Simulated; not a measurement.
# Bi2Pd (C2/m): from the first guess to the electronic structure

What volume does Bi2Pd (C2/m) take, and is it a metal or an insulator at this level? The pressure is brought towards zero step by step, and the electronic structure follows.

Computed with an electronic-structure code (DFT PBE, scalar-relativistic, plane waves, PAW, unless a step's input says otherwise).

### Step 1. Starting point

It takes space group C2/m (No. 12, monoclinic). Conventional cell: a = 12.740 Å, b = 4.250 Å, c = 5.665 Å, α = 90.00°, β = 102.58°, γ = 90.00°. Bi (site symmetry m) has 4 Pd at 2.77 to 3.15 Å as nearest neighbours. Around Bi (site symmetry m) lie 3 Pd at 2.84 to 2.95 Å. Pd (site symmetry m) is surrounded by 7 Bi at 2.77 to 3.15 Å and 2 Pd at 2.92 Å.

Structure file:

```
CELL_PARAMETERS angstrom
6.37000 -2.12500 0.00000
6.37000 2.12500 0.00000
-1.23385 0.00000 5.52900
ATOMIC_POSITIONS crystal
Bi 0.15600 0.15600 0.32100
Bi 0.84400 0.84400 0.67900
Bi 0.57600 0.57600 0.79600
Bi 0.42400 0.42400 0.20400
Pd 0.22600 0.22600 0.82000
Pd 0.77400 0.77400 0.18000
```

### Step 2. Full relaxation

input.yaml

```yaml
crystal:
  lattice:
    - [6.37, -2.125, 0.0]
    - [6.37, 2.125, 0.0]
    - [-1.2338515528, 0.0, 5.5289994887]
  atoms:
    - { symbol: Bi, position: [0.156, 0.156, 0.321] }
    - { symbol: Bi, position: [0.844, 0.844, 0.679] }
    - { symbol: Bi, position: [0.576, 0.576, 0.796] }
    - { symbol: Bi, position: [0.424, 0.424, 0.204] }
    - { symbol: Pd, position: [0.226, 0.226, 0.82] }
    - { symbol: Pd, position: [0.774, 0.774, 0.18] }
basis:
  ecutwfc: 420
  ecutrho_ratio: 4
kpoints:
  mp_grid: { grid: [10, 10, 8] }
hamiltonian:
  xc: pbe
scf:
  occupations: { method: gaussian, width: 0.05 }
output:
  forces: true
  stress: true
  eigenvalues: true
relax:
  f_tol: 0.01
  max_steps: 60
  cell: { stress_tol: 0.04 }
```

Started as:

```sh
$ dft run input.yaml --threads 4 --pin off --max-ram 10240MiB --backend cpu --events-out ev --progress --plain --runs-dir out
```

After this run come: A single point with the electronic structure.

What does the calculation give? Wanted: space group; conventional cell; volume; pressure; gap; states at the Fermi level; Bader charges.

The runs gave:

| quantity | value |
| --- | --- |
| space group | C2/m (No. 12) |
| conventional cell | a = 12.950 Å, b = 4.350 Å, c = 5.732 Å, α = 90.00°, β = 103.10°, γ = 90.00° |
| volume | 26.209 Å³/atom |
| pressure | -0.01 GPa |
| gap | none (metal) |
| states at the Fermi level | 2.2 per eV per cell |
| Bader charges | Bi +0.35, +0.18; Pd -0.54 e |

From the first run shown, the volume went from 24.95 to 26.21 Å³/atom (+5.1 %) in one relaxation, where the pressure is zero within 0.01 GPa. There is no gap at this level of theory; the largest share of the states at the Fermi level is Bi 6p (78 % of the projected weight). Bi gives up the most charge, +0.35 e by Bader's partition. Spin–orbit coupling is left out, though the cell holds Bi; in elements this heavy it can shift levels and gaps by tenths of an eV.

Wall-clock times with 6 atoms in the input: PBE single point, 1.8 min; PBE cell relaxation, 2 min. They ran on 4 threads of Intel Xeon Platinum 8488C (Sapphire Rapids). Each time covers all that its run computed. The hosts were shared with other jobs. The program was a development build.
